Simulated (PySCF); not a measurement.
# MnI₄ (-2): ligand-field states, spin distribution

What do calculations give for the ligand-field states, spin distribution of MnI₄ (-2)?

Programs: PySCF 2.14.0, with routines of our own; each step states its level. All values are computed. Atoms count from 0.

## 1. The system as given

5 atoms, charge -2, states of the metal's open shell are computed; geometry from: model start, shaken.

## 2. Relaxing the molecule at PBE0-D3(BJ)/def2-SVP

What the job is given:

```
{"job": {"xc": "PBE0", "basis": "def2-SVP", "d3": "d3bj", "grid": 1, "maxiter": 45, "solvent": "water", "kind": "geom"}, "charge": -2, "metal": "Mn", "open_shell": "d5"}
Mn     0.000020     0.004480    -0.004110
I      1.585900     1.592440     1.584390
I     -1.598360    -1.579160     1.591880
I     -1.608570     1.606610    -1.593910
I      1.600840    -1.613220    -1.599700
```

The run is started by

```bash
OMP_NUM_THREADS=1 python lf_run.py task.json out
```

One launch serves the whole session: the jobs run in the order shown.

Output:

```text
step   0  E = -2342.09027230  max force = 0.002394
step   1  E = -2342.09062831  max force = 0.000355
step   2  E = -2342.09063133  max force = 0.000116
optimisation converged
```

It took 1.9 min on 1 thread of Arm Neoverse V2, shared host; peak memory 0.95 GiB.

Step by step:

```
step  energy from step 0 (eV)  largest force component (eV/Å)
   0                   0.0000                          0.1231
   1                  -0.0097                          0.0183
   2                  -0.0098                          0.0060
```

Distances of close pairs at the start and the end, largest changes first:

| bond | before (Å) | after (Å) | change (Å) |
| --- | --- | --- | --- |
| Mn0–I4 | 2.779 | 2.737 | -0.042 |
| Mn0–I3 | 2.772 | 2.737 | -0.034 |
| Mn0–I2 | 2.759 | 2.738 | -0.021 |
| Mn0–I1 | 2.750 | 2.736 | -0.014 |


```csv
at the end point,value
point group (found at 0.08 Å tolerance),Td
"rotational constants (GHz, main isotopes)","0.200, 0.199, 0.199"
⟨S²⟩,8.760
```

## 3. Ligand-field states: state-averaged CASSCF in water

What the job is given:

```
{"job": {"kind": "lf", "basis": {"metal": "x2c-TZVPall", "ligand": "x2c-SVPall"}, "nevpt": true, "solvent": "water"}, "charge": -2, "metal": "Mn", "open_shell": "d5"}
Mn     0.000000     0.000000     0.000000
I      1.580240     1.580240     1.580240
I     -1.580240     1.580240    -1.580240
I      1.580240    -1.580240    -1.580240
I     -1.580240    -1.580240     1.580240
```

Level: state-averaged CASSCF of the metal d shell, SC-NEVPT2 on the averaged canonical orbitals, state-interaction spin-orbit coupling.

Output:

```text
basis functions 192, electrons 239, active (5e, 5o)
stage 1: DIIS on the effective Fock matrix, level shift 0.30
cycle   1  E = -29598.0706280536  dE = -2.960e+04  max|g| = 3.173e+00
cycle   2  E = -29600.8943918743  dE = -2.824e+00  max|g| = 4.109e+00
cycle   3  E = -29600.6712719711  dE =  2.231e-01  max|g| = 2.954e+00
cycle   4  E = -29604.7686842274  dE = -4.097e+00  max|g| = 8.961e-01
cycle   5  E = -29605.9086831622  dE = -1.140e+00  max|g| = 2.733e-01
cycle   6  E = -29605.9934345985  dE = -8.475e-02  max|g| = 1.049e-01
cycle   7  E = -29606.0055052204  dE = -1.207e-02  max|g| = 9.704e-02
cycle   8  E = -29605.9265809212  dE =  7.892e-02  max|g| = 2.024e-01
cycle   9  E = -29605.6621529101  dE =  2.644e-01  max|g| = 6.018e-01
cycle  10  E = -29605.1806374080  dE =  4.815e-01  max|g| = 9.095e-01
cycle  11  E = -29603.7555372154  dE =  1.425e+00  max|g| = 1.416e+00
cycle  12  E = -29601.4029610047  dE =  2.353e+00  max|g| = 1.917e+00
cycle  13  E = -29599.7222725169  dE =  1.681e+00  max|g| = 2.507e+00
cycle  14  E = -29599.0725728513  dE =  6.497e-01  max|g| = 2.756e+00
cycle  15  E = -29599.0209769970  dE =  5.160e-02  max|g| = 2.820e+00
stage 2: quasi-Newton rotations from the point of smallest gradient
cycle  17  E = -29606.0204415404  dE = -1.494e-02  max|g| = 7.592e-02
cycle  18  E = -29606.0240547181  dE = -3.613e-03  max|g| = 4.804e-02
cycle  19  E = -29606.0249582856  dE = -9.036e-04  max|g| = 2.781e-03
cycle  20  E = -29606.0249788698  dE = -2.058e-05  max|g| = 1.106e-03
cycle  21  E = -29606.0249816166  dE = -2.747e-06  max|g| = 4.144e-04
cycle  22  E = -29606.0249817536  dE = -1.370e-07  max|g| = 5.826e-05
cycle  23  E = -29606.0249817679  dE = -1.433e-08  max|g| = 1.346e-05
cycle  24  E = -29606.0249817685  dE = -5.675e-10  max|g| = 6.532e-06
converged average energy = -29606.0249817685

 mult deg   label        CASSCF/cm-1   NEVPT2/cm-1
   6   1   6A1                 0.0           0.0
   4   3   4T1             29106.1       25950.4
   4   3   4T2             29429.3       26747.4
   4   1   4A1             29634.3       27073.4
   4   2   4E              29699.0       27112.9
   4   3   4T1             34766.8       30867.4
   4   3   4T2             36610.4       31919.7
   4   2   4E              37037.8       32514.1
   2   3   2T2             41586.4       38052.7
   2   1   2A2             41720.4       38450.2
   2   3   2T1             41903.9       38766.8
   2   3   2T2             41992.9       38985.8
   2   2   2E              42102.3       39202.4
   2   1   2A1             42238.4       39451.7
   2   3   2T2             46648.1       40369.3
   2   2   2E              47735.1       41642.1
   2   3   2T1             48863.6       43215.3
   4   3   4T1             49598.7       43291.8
   2   1   2A2             48975.5       43554.4
   4   1   4A2             50171.2       43888.5
   4   3   4T2             50040.1       43952.6
   2   3   2T2             49709.3       44263.3
   2   3   2T1             51779.5       46505.6
   2   2   2E              52059.3       46880.0
   2   3   2T1             52186.4       47248.3
   2   1   2A1             53514.0       47556.6
   2   2   2E              53889.5       48281.1
   2   3   2T1             53915.3       48300.8
   2   3   2T2             52947.8       48345.2
   2   3   2T2             53922.2       48496.3
   2   3   2T2             57600.5       50535.4
   2   3   2T1             57828.6       50853.1
   2   1   2A2             57961.1       51161.8
   2   1   2A1             63863.1       55153.3
   2   2   2E              70639.5       61180.4
   2   3   2T2             70780.3       61452.7
   2   2   2E              77953.7       68015.7
   2   3   2T1             77917.7       68055.6
   2   1   2A1             77906.0       68166.6
   2   3   2T2             78000.9       68199.6
   2   3   2T1             95517.8       81603.9
   2   2   2E             102935.7       88007.4
   2   3   2T2            103184.5       88217.0

spin-orbit levels / cm-1
      0.00  x6  6A1 1.00
  25938.82  x2  4T1 1.00
  25943.46  x4  4T1 1.00
  25949.68  x4  4T1 1.00
  25957.80  x2  4T1 1.00
  26728.64  x4  4T2 1.00
  26729.16  x2  4T2 1.00
  26757.15  x4  4T2 1.00
  26767.74  x2  4T2 1.00
  27072.26  x4  4A1 0.98
  27109.88  x2  4E 1.00
  27112.63  x4  4E 0.98
  27113.88  x2  4E 1.00
  30759.84  x2  4T1 0.93 4E 0.05
  30764.69  x4  4T1 0.92 4T2 0.06
  30776.71  x4  4T1 0.94 4T2 0.05
  30817.81  x2  4T1 0.98
  31858.66  x2  4T2 0.98
  31933.51  x4  4T2 0.96 4T1 0.03
```

It took 43 s on 1 thread of Arm Neoverse V2, shared host; peak memory 0.77 GiB.

In short:

| quantity | value |
| --- | --- |
| spin-orbit constant ζ | 265 cm⁻¹ |

Powder susceptibility:

```csv
T (K),χT (cm³ K/mol),μ(eff)
2,4.386,5.92
5,4.386,5.92
10,4.386,5.92
20,4.386,5.92
30,4.386,5.92
50,4.386,5.92
75,4.386,5.92
100,4.386,5.92
150,4.386,5.92
200,4.386,5.92
250,4.386,5.92
300,4.386,5.92
```

Orbitals, density, ELF and potential are computed afterwards from the orbital file.

The spin density lies nearest to Mn0 97 %.

## 4. Spin distribution: unrestricted DFT, spin states

What the job is given:

```
{"job": {"kind": "spin", "xc": "BP86"}, "charge": -2, "metal": "Mn", "open_shell": "d5"}
Mn     0.000000     0.000000     0.000000
I      1.580240     1.580240     1.580240
I     -1.580240     1.580240    -1.580240
I      1.580240    -1.580240    -1.580240
I     -1.580240    -1.580240     1.580240
```

Level: unrestricted DFT energies of the spin multiplicities at one geometry, beside CASSCF and NEVPT2 of the metal shell.

Output:

```text
multiplicity 6
final grid: 69432 points
cycle   1  E = -29622.6121277189  dE =  3.931e-03  |g| = 3.914e-01  |ddm| = 1.263e+00
cycle   2  E = -29621.6256759880  dE =  9.865e-01  |g| = 1.734e+00  |ddm| = 1.518e+00
cycle   3  E = -29622.6557886248  dE = -1.030e+00  |g| = 2.007e-01  |ddm| = 1.113e+00
cycle   4  E = -29622.6751715390  dE = -1.938e-02  |g| = 3.673e-02  |ddm| = 2.607e-01
cycle   5  E = -29622.6762191878  dE = -1.048e-03  |g| = 4.123e-03  |ddm| = 6.371e-02
cycle   6  E = -29622.6762262739  dE = -7.086e-06  |g| = 1.054e-03  |ddm| = 5.672e-03
cycle   7  E = -29622.6762270362  dE = -7.623e-07  |g| = 1.568e-04  |ddm| = 2.398e-03
converged SCF energy = -29622.6762270362
multiplicity 4
final grid: 69432 points
cycle   1  E = -29622.2464882146  dE =  2.579e-01  |g| = 9.746e-01  |ddm| = 1.771e+00
cycle   2  E = -29613.0999390144  dE =  9.147e+00  |g| = 3.374e+00  |ddm| = 1.115e+01
cycle   3  E = -29622.2783817608  dE = -9.178e+00  |g| = 1.013e+00  |ddm| = 1.115e+01
cycle   4  E = -29622.2615177061  dE =  1.686e-02  |g| = 1.035e+00  |ddm| = 9.345e-01
cycle   5  E = -29622.2389115736  dE =  2.261e-02  |g| = 1.029e+00  |ddm| = 1.169e+00
cycle   6  E = -29622.2344227464  dE =  4.489e-03  |g| = 1.033e+00  |ddm| = 1.151e-01
cycle   7  E = -29622.2229097198  dE =  1.151e-02  |g| = 1.048e+00  |ddm| = 6.083e-02
cycle   8  E = -29622.2177157966  dE =  5.194e-03  |g| = 9.952e-01  |ddm| = 1.349e+00
cycle   9  E = -29622.5017896015  dE = -2.841e-01  |g| = 5.206e-01  |ddm| = 1.247e+00
cycle  10  E = -29622.5820161789  dE = -8.023e-02  |g| = 1.999e-01  |ddm| = 1.156e+00
[... 20 cycles left out ...]
cycle  31  E = -29622.6199216118  dE = -4.458e-05  |g| = 1.309e-03  |ddm| = 3.752e-02
cycle  32  E = -29622.6198754043  dE =  4.621e-05  |g| = 1.582e-03  |ddm| = 8.731e-02
cycle  33  E = -29622.6199214452  dE = -4.604e-05  |g| = 1.374e-03  |ddm| = 4.606e-02
cycle  34  E = -29622.6198767834  dE =  4.466e-05  |g| = 1.128e-03  |ddm| = 4.468e-02
cycle  35  E = -29622.6197307661  dE =  1.460e-04  |g| = 3.444e-03  |ddm| = 1.848e-01
cycle  36  E = -29622.6197446104  dE = -1.384e-05  |g| = 2.895e-03  |ddm| = 2.298e-02
cycle  37  E = -29622.6197580978  dE = -1.349e-05  |g| = 2.681e-03  |ddm| = 2.160e-02
cycle  38  E = -29622.6197580561  dE =  4.170e-08  |g| = 2.947e-03  |ddm| = 1.132e-02
cycle  39  E = -29622.6197833071  dE = -2.525e-05  |g| = 3.738e-03  |ddm| = 6.528e-02
cycle  40  E = -29622.6198276284  dE = -4.432e-05  |g| = 2.955e-03  |ddm| = 5.078e-02
SCF not converged, last energy = -29622.6198276284
restart with level shift 0.25
final grid: 69432 points
cycle   1  E = -29622.5796555442  dE = -7.524e-02  |g| = 1.019e-01  |ddm| = 9.150e-01
cycle   2  E = -29622.5903613815  dE = -1.071e-02  |g| = 1.275e-01  |ddm| = 2.535e-01
cycle   3  E = -29622.5983701357  dE = -8.009e-03  |g| = 3.663e-02  |ddm| = 1.278e-01
cycle   4  E = -29622.6003072271  dE = -1.937e-03  |g| = 1.585e-02  |ddm| = 8.304e-02
cycle   5  E = -29622.6011682439  dE = -8.610e-04  |g| = 9.993e-03  |ddm| = 4.676e-02
cycle   6  E = -29622.6016687582  dE = -5.005e-04  |g| = 7.799e-03  |ddm| = 3.400e-02
cycle   7  E = -29622.6020140992  dE = -3.453e-04  |g| = 7.162e-03  |ddm| = 2.740e-02
cycle   8  E = -29622.6022688005  dE = -2.547e-04  |g| = 9.500e-03  |ddm| = 2.527e-02
cycle   9  E = -29622.6024906208  dE = -2.218e-04  |g| = 8.138e-03  |ddm| = 2.159e-02
cycle  10  E = -29622.6026842308  dE = -1.936e-04  |g| = 7.303e-03  |ddm| = 2.070e-02
...
cycle  51  E = -29622.6047013472  dE =  6.964e-05  |g| = 2.076e-02  |ddm| = 7.526e-03
cycle  52  E = -29622.6046840080  dE =  1.734e-05  |g| = 1.879e-02  |ddm| = 4.764e-03
cycle  53  E = -29622.6048326921  dE = -1.487e-04  |g| = 1.298e-02  |ddm| = 8.855e-03
cycle  54  E = -29622.6049677640  dE = -1.351e-04  |g| = 1.173e-02  |ddm| = 8.665e-03
cycle  55  E = -29622.6050205567  dE = -5.279e-05  |g| = 1.145e-02  |ddm| = 6.588e-03
cycle  56  E = -29622.6051332117  dE = -1.127e-04  |g| = 1.102e-02  |ddm| = 8.101e-03
cycle  57  E = -29622.6051764167  dE = -4.320e-05  |g| = 1.203e-02  |ddm| = 5.000e-03
cycle  58  E = -29622.6052545735  dE = -7.816e-05  |g| = 1.285e-02  |ddm| = 6.587e-03
cycle  59  E = -29622.6055181501  dE = -2.636e-04  |g| = 1.278e-02  |ddm| = 1.633e-02
cycle  60  E = -29622.6058261640  dE = -3.080e-04  |g| = 1.510e-02  |ddm| = 1.908e-02
SCF not converged, last energy = -29622.6058261640
```

It took 1.9 min on 1 thread of Arm Neoverse V2, shared host; peak memory 1.1 GiB.

**What went wrong.** The job runs 3 SCFs, and not all converged: the worst ends at a gradient of 1.5e-02 after 60 cycles. Numbers from the part that failed are no properties of the molecule.

## 5. Spin distribution: unrestricted DFT, spin states

Settings changed since step 4:

```diff
@@ -1,2 +1,2 @@
-{"job": {"kind": "spin", "xc": "BP86"}, "charge": -2, "metal": "Mn", "open_shell": "d5"}
+{"job": {"kind": "spin", "xc": "TPSSh"}, "charge": -2, "metal": "Mn", "open_shell": "d5"}
 Mn     0.000000     0.000000     0.000000
```

Method: unrestricted DFT energies of the spin multiplicities at one geometry, beside CASSCF and NEVPT2 of the metal shell.

Output:

```text
multiplicity 6
final grid: 69432 points
cycle   1  E = -29616.4552440065  dE = -2.624e-02  |g| = 1.587e-01  |ddm| = 7.581e-01
cycle   2  E = -29616.4064036141  dE =  4.884e-02  |g| = 4.167e-01  |ddm| = 4.514e-01
cycle   3  E = -29616.4656360210  dE = -5.923e-02  |g| = 2.578e-02  |ddm| = 2.723e-01
cycle   4  E = -29616.4660243207  dE = -3.883e-04  |g| = 5.748e-03  |ddm| = 4.155e-02
cycle   5  E = -29616.4660509031  dE = -2.658e-05  |g| = 7.474e-04  |ddm| = 9.696e-03
cycle   6  E = -29616.4660512022  dE = -2.991e-07  |g| = 2.080e-04  |ddm| = 1.671e-03
converged SCF energy = -29616.4660512022
multiplicity 4
final grid: 69432 points
cycle   1  E = -29616.3267680529  dE = -1.209e-02  |g| = 3.562e-01  |ddm| = 9.556e-01
cycle   2  E = -29615.6838296212  dE =  6.429e-01  |g| = 1.418e+00  |ddm| = 1.242e+00
cycle   3  E = -29616.3680736735  dE = -6.842e-01  |g| = 1.589e-01  |ddm| = 8.623e-01
cycle   4  E = -29616.3805385937  dE = -1.246e-02  |g| = 3.282e-02  |ddm| = 2.035e-01
cycle   5  E = -29616.3818725991  dE = -1.334e-03  |g| = 1.262e-02  |ddm| = 6.864e-02
cycle   6  E = -29616.3823160609  dE = -4.435e-04  |g| = 1.294e-02  |ddm| = 2.966e-02
cycle   7  E = -29616.3822487374  dE =  6.732e-05  |g| = 1.273e-02  |ddm| = 4.792e-03
cycle   8  E = -29616.3820767050  dE =  1.720e-04  |g| = 4.796e-03  |ddm| = 1.518e-01
cycle   9  E = -29616.3822444162  dE = -1.677e-04  |g| = 2.545e-03  |ddm| = 5.518e-02
cycle  10  E = -29616.3822912557  dE = -4.684e-05  |g| = 1.230e-03  |ddm| = 3.154e-02
cycle  11  E = -29616.3823020272  dE = -1.077e-05  |g| = 7.720e-04  |ddm| = 1.506e-02
cycle  12  E = -29616.3823089002  dE = -6.873e-06  |g| = 5.999e-04  |ddm| = 8.679e-03
cycle  13  E = -29616.3823135230  dE = -4.623e-06  |g| = 6.231e-04  |ddm| = 5.893e-03
cycle  14  E = -29616.3823185380  dE = -5.015e-06  |g| = 4.503e-04  |ddm| = 6.805e-03
cycle  15  E = -29616.3823294713  dE = -1.093e-05  |g| = 3.450e-04  |ddm| = 2.048e-02
cycle  16  E = -29616.3823340746  dE = -4.603e-06  |g| = 2.972e-04  |ddm| = 1.719e-02
cycle  17  E = -29616.3823347123  dE = -6.377e-07  |g| = 2.148e-04  |ddm| = 5.246e-03
converged SCF energy = -29616.3823347123
```

It took 82 s on 1 thread of Arm Neoverse V2, shared host; peak memory 0.98 GiB.

## 6. Spin distribution: unrestricted DFT, spin states

What the job is given:

```
{"job": {"kind": "spin", "xc": "B3LYP"}, "charge": -2, "metal": "Mn", "open_shell": "d5"}
Mn     0.000000     0.000000     0.000000
I      1.580240     1.580240     1.580240
I     -1.580240     1.580240    -1.580240
I      1.580240    -1.580240    -1.580240
I     -1.580240    -1.580240     1.580240
```

Method: unrestricted DFT energies of the spin multiplicities at one geometry, beside CASSCF and NEVPT2 of the metal shell.

Output:

```text
multiplicity 6
final grid: 69432 points
cycle   1  E = -29616.2042241390  dE = -3.085e-02  |g| = 1.517e-01  |ddm| = 9.194e-01
cycle   2  E = -29616.1776996656  dE =  2.652e-02  |g| = 3.331e-01  |ddm| = 3.695e-01
cycle   3  E = -29616.2130779003  dE = -3.538e-02  |g| = 1.390e-02  |ddm| = 2.159e-01
cycle   4  E = -29616.2131943618  dE = -1.165e-04  |g| = 2.383e-03  |ddm| = 3.020e-02
cycle   5  E = -29616.2131984925  dE = -4.131e-06  |g| = 4.749e-04  |ddm| = 4.774e-03
cycle   6  E = -29616.2131986036  dE = -1.111e-07  |g| = 3.172e-04  |ddm| = 1.202e-03
converged SCF energy = -29616.2131986036
multiplicity 4
final grid: 69432 points
cycle   1  E = -29616.1004956376  dE = -3.936e-02  |g| = 2.398e-01  |ddm| = 1.016e+00
cycle   2  E = -29615.9476248337  dE =  1.529e-01  |g| = 7.237e-01  |ddm| = 7.050e-01
cycle   3  E = -29616.1242237661  dE = -1.766e-01  |g| = 4.969e-02  |ddm| = 4.475e-01
cycle   4  E = -29616.1260831568  dE = -1.859e-03  |g| = 2.378e-02  |ddm| = 9.190e-02
cycle   5  E = -29616.1270356444  dE = -9.525e-04  |g| = 9.778e-03  |ddm| = 5.641e-02
cycle   6  E = -29616.1277991762  dE = -7.635e-04  |g| = 7.794e-03  |ddm| = 6.548e-02
cycle   7  E = -29616.1286191372  dE = -8.200e-04  |g| = 6.360e-03  |ddm| = 1.037e-01
cycle   8  E = -29616.1288709314  dE = -2.518e-04  |g| = 6.665e-03  |ddm| = 3.436e-02
cycle   9  E = -29616.1290334252  dE = -1.625e-04  |g| = 6.734e-03  |ddm| = 1.765e-02
cycle  10  E = -29616.1287012656  dE =  3.322e-04  |g| = 2.234e-03  |ddm| = 7.703e-02
cycle  11  E = -29616.1287151519  dE = -1.389e-05  |g| = 1.026e-03  |ddm| = 4.079e-02
cycle  12  E = -29616.1287240429  dE = -8.891e-06  |g| = 9.491e-04  |ddm| = 7.070e-03
cycle  13  E = -29616.1287329919  dE = -8.949e-06  |g| = 7.435e-04  |ddm| = 6.706e-03
cycle  14  E = -29616.1287471376  dE = -1.415e-05  |g| = 6.916e-04  |ddm| = 1.278e-02
cycle  15  E = -29616.1287730475  dE = -2.591e-05  |g| = 5.618e-04  |ddm| = 2.981e-02
cycle  16  E = -29616.1287852252  dE = -1.218e-05  |g| = 2.649e-04  |ddm| = 3.182e-02
cycle  17  E = -29616.1287856484  dE = -4.232e-07  |g| = 9.062e-05  |ddm| = 3.930e-03
converged SCF energy = -29616.1287856484
```

Run time: 68 s. Hardware: 1 thread of Arm Neoverse V2, shared host; peak memory 0.98 GiB.

## 7. Spin distribution: unrestricted DFT, spin states

What the job is given:

```
{"job": {"kind": "spin", "xc": "PBE0"}, "charge": -2, "metal": "Mn", "open_shell": "d5"}
Mn     0.000000     0.000000     0.000000
I      1.580240     1.580240     1.580240
I     -1.580240     1.580240    -1.580240
I      1.580240    -1.580240    -1.580240
I     -1.580240    -1.580240     1.580240
```

Level: unrestricted DFT energies of the spin multiplicities at one geometry, beside CASSCF and NEVPT2 of the metal shell.

Output:

```text
multiplicity 6
final grid: 69432 points
cycle   1  E = -29613.4263630522  dE = -2.550e-02  |g| = 1.122e-01  |ddm| = 7.378e-01
cycle   2  E = -29613.4163941213  dE =  9.969e-03  |g| = 2.187e-01  |ddm| = 2.637e-01
cycle   3  E = -29613.4314424762  dE = -1.505e-02  |g| = 9.046e-03  |ddm| = 1.417e-01
cycle   4  E = -29613.4314949544  dE = -5.248e-05  |g| = 2.463e-03  |ddm| = 2.034e-02
cycle   5  E = -29613.4315002823  dE = -5.328e-06  |g| = 4.180e-04  |ddm| = 5.948e-03
cycle   6  E = -29613.4315004280  dE = -1.458e-07  |g| = 2.382e-04  |ddm| = 1.314e-03
converged SCF energy = -29613.4315004280
multiplicity 4
final grid: 69432 points
cycle   1  E = -29613.3180362620  dE = -4.089e-02  |g| = 1.581e-01  |ddm| = 8.169e-01
cycle   2  E = -29613.2689121268  dE =  4.912e-02  |g| = 4.231e-01  |ddm| = 4.554e-01
cycle   3  E = -29613.3303100176  dE = -6.140e-02  |g| = 2.440e-02  |ddm| = 2.717e-01
cycle   4  E = -29613.3312447106  dE = -9.347e-04  |g| = 1.911e-02  |ddm| = 6.218e-02
cycle   5  E = -29613.3322500291  dE = -1.005e-03  |g| = 9.489e-03  |ddm| = 6.142e-02
cycle   6  E = -29613.3330990157  dE = -8.490e-04  |g| = 7.786e-03  |ddm| = 6.715e-02
cycle   7  E = -29613.3339104539  dE = -8.114e-04  |g| = 6.563e-03  |ddm| = 8.420e-02
cycle   8  E = -29613.3343377759  dE = -4.273e-04  |g| = 5.979e-03  |ddm| = 4.915e-02
cycle   9  E = -29613.3344645198  dE = -1.267e-04  |g| = 6.332e-03  |ddm| = 1.261e-02
cycle  10  E = -29613.3342725197  dE =  1.920e-04  |g| = 3.257e-03  |ddm| = 8.837e-02
cycle  11  E = -29613.3343051503  dE = -3.263e-05  |g| = 1.080e-03  |ddm| = 2.337e-02
cycle  12  E = -29613.3343124723  dE = -7.322e-06  |g| = 8.658e-04  |ddm| = 6.066e-03
cycle  13  E = -29613.3343204638  dE = -7.992e-06  |g| = 7.945e-04  |ddm| = 8.304e-03
cycle  14  E = -29613.3343278156  dE = -7.352e-06  |g| = 7.520e-04  |ddm| = 6.090e-03
cycle  15  E = -29613.3343600941  dE = -3.228e-05  |g| = 5.570e-04  |ddm| = 3.233e-02
cycle  16  E = -29613.3343716893  dE = -1.160e-05  |g| = 4.783e-04  |ddm| = 1.817e-02
cycle  17  E = -29613.3343764591  dE = -4.770e-06  |g| = 2.737e-04  |ddm| = 1.217e-02
cycle  18  E = -29613.3343789760  dE = -2.517e-06  |g| = 1.875e-04  |ddm| = 1.055e-02
cycle  19  E = -29613.3343796738  dE = -6.977e-07  |g| = 1.388e-04  |ddm| = 6.260e-03
converged SCF energy = -29613.3343796738
```

Run time: 71 s. Hardware: 1 thread of Arm Neoverse V2, shared host; peak memory 0.98 GiB.

(Continued in part 2 of 2.)
